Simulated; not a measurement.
# CN (SMILES [C]#N) at UBLYP/cc-pVTZ

What is the electronic atomisation energy of CN at UBLYP/cc-pVTZ? 

The calculation is run with an electronic-structure code.

28 further runs of the same task are left out: 28 set aside as unsound or not needed.

**1. Starting point**

CN: 2 atoms, total charge 0, spin state doublet. SMILES: `[C]#N`. Geometry: relaxed at PBE0-D4/def2-TZVP.

Bond lengths: C1–N2 1.160 Å.

**2. A single-point energy at UBLYP/cc-pVTZ**

run.yaml

```yaml
crystal:
  periodic: [false, false, false]
  atoms:
    - {symbol: C, position_ang: [0.495600, -0.160400, 0.255200]}
    - {symbol: "N", position_ang: [-0.495600, 0.160400, -0.255200]}
basis:
  gaussian:
    orbitals: cc-pVTZ
magnetization:
  spin_polarized: true
  initial_magnetization: 1
hamiltonian:
  xc: {name: BLYP}
accuracy: high
output: {orbitals: {seedname: orbitals}}
```

Run with:

```console
$ dft run run.yaml --threads 1 --pin off --max-ram 3480MiB --events-out events.jsonl --progress --plain --runs-dir runs
```

Output:

```text
Warning: RAYON_NUM_THREADS=1 ignored (pool sized by the plan → 1); use --threads N
Functional definition: BLYP
  name "BLYP"
  parameter beta = 0.0042
  parameter a = 0.04918
  parameter b = 0.132
  parameter c = 0.2533
  parameter d = 0.349
  exchange = b88_x(beta = beta)
  correlation = lyp_c(a = a, b = b, c = c, d = d)
857 factors; integrals over basis functions are off by at most 3.0e-9 eV
mean field evaluation 1: about -2517.9492 eV, gradient 3.8e1 eV
mean field evaluation 2: about -2470.6943 eV, gradient 9.7e1 eV
mean field evaluation 4: about -2523.4029 eV, gradient 4.4e0 eV
mean field evaluation 8: about -2523.4949 eV, gradient 7.0e-2 eV
mean field evaluation 16: about -2523.4949 eV, gradient 1.5e-5 eV
mean field evaluation 32: about -2522.8404 eV, gradient 2.4e0 eV
mean field -2523.49493291 eV, -92.7367282981 hartree, gradient 5.8e-9 eV, S^2 0.754213; 5 other end points of the search recorded, 0 dependent functions left out
reference -2523.49496600 eV, -92.7367295140 hartree; 7, 6 occupied and 53, 54 virtual orbitals, 857 factors
Total energy: -2523.49496600 eV, -92.7367295140 hartree
```

Wall time 2.7 s (1 thread of Arm Neoverse V1, shared host); peak memory 0.12 GiB.

**3. The C atom at the same level**

run.yaml

```yaml
crystal:
  periodic: [false, false, false]
  atoms:
    - {symbol: C, position_ang: [0.000000, 0.000000, 0.000000]}
basis:
  gaussian:
    orbitals: cc-pVTZ
magnetization:
  spin_polarized: true
  initial_magnetization: 2
hamiltonian:
  xc: {name: BLYP}
accuracy: high
```

Run the same way, it converges to -37.84550 Eh (log not shown).

**4. The N atom at the same level**

run.yaml

```yaml
crystal:
  periodic: [false, false, false]
  atoms:
    - symbol: N
      position_ang: [0.000000, 0.000000, 0.000000]
basis:
  gaussian: {orbitals: cc-pVTZ}
accuracy: high
hamiltonian: {xc: {name: BLYP}}
magnetization: {spin_polarized: true, initial_magnetization: 3}
```

Run the same way, it converges to -54.58694 Eh (log not shown).

**5. What came out**

At UBLYP/cc-pVTZ:

| quantity | value |
| --- | --- |
| molecule: total energy | -92.73673 Eh |
| molecule: HOMO energy (highest over α and β) | -9.24 eV |
| molecule: LUMO energy (lowest over α and β) | -7.65 eV |
| molecule: ⟨S²⟩ | 0.754 |
| C atom: total energy | -37.84550 Eh |
| C atom: ⟨S²⟩ | 2.003 |
| N atom: total energy | -54.58694 Eh |
| N atom: ⟨S²⟩ | 3.752 |
| electronic atomisation energy | 8.280 eV |

In words: Taking the molecule apart into free atoms costs 8.28 eV (799 kJ/mol), before zero-point energy and without spin-orbit coupling.
